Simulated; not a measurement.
What does this script print? It uses the program's Python interface.

`clfh2ssn_torsion.py`:
```python
"""Energy of ClFH2SSn as one group turns about a bond."""

import dft as az
from ase import Atoms


def main() -> None:
    atoms = Atoms(["F", "Sn", "S", "Cl", "H", "H"], positions=[
        (-1.8823, 0.4297, -1.2906),
        (-0.2535, -0.0671, -0.4917),
        (0.0453, 1.156, 1.5547),
        (-0.228, -2.363, -0.0372),
        (1.0703, 0.2762, -1.6071),
        (1.2903, 0.5042, 1.8257),
    ])

    # relax first, so that the scan starts from a minimum
    first = (
        az.Crystal.molecule_from_ase(atoms).calculation()
        .basis(gaussian="def2-SVP")
        .functional("hf")
        .accuracy("medium")
        .relax(force_tolerance=0.02, max_steps=80)
    )
    atoms.positions = first.run().report["positions_ang"]

    start = atoms.get_dihedral(0, 1, 2, 5)
    energies = {}
    for turn in range(0, 360, 40):
        turned = atoms.copy()
        turned.set_dihedral(0, 1, 2, 5, start + turn, indices=[2, 5])
        model = (
            az.Crystal.molecule_from_ase(turned).calculation()
            .basis(gaussian="def2-SVP")
            .functional("hf")
            .accuracy("medium")
        )
        energies[round((start + turn) % 360)] = model.run().report["free_energy_ev"]
    floor = min(energies.values())
    print("dihedral F0-Sn1-S2-H5 (deg)   E - E(min) (kcal/mol)")
    for angle, e in sorted(energies.items()):
        print(f"{angle:8d} {23.060548 * (e - floor):14.3f}  " + "#" * int(30 * (e - floor) / max(max(energies.values()) - floor, 1e-9)))


if __name__ == "__main__":
    main()
```

Running `python clfh2ssn_torsion.py` prints:
```text
dihedral F0-Sn1-S2-H5 (deg)   E - E(min) (kcal/mol)
      28          0.350  #######
      68          0.000
     108          0.493  ##########
     148          1.298  ##########################
     188          1.468  ##############################
     228          1.307  ##########################
     268          1.009  ####################
     308          1.078  ######################
     348          0.976  ###################
```

What to keep in mind:
- These settings explore the input space; basis and method may be short of convergence.
- The scan is rigid and the energies are electronic, in a modest basis. With rigid groups the curve can differ much from the relaxed path, the start wasn't checked as a minimum of this torsion, and equivalent turns needn't return to the same energy.
- def2 sets replace the cores of elements past krypton by effective core potentials.
- Timing: 85 s on 1 thread of Intel(R) Xeon(R) Processor @ 2.30GHz, with other jobs on the host, peak memory 0.3 GiB.
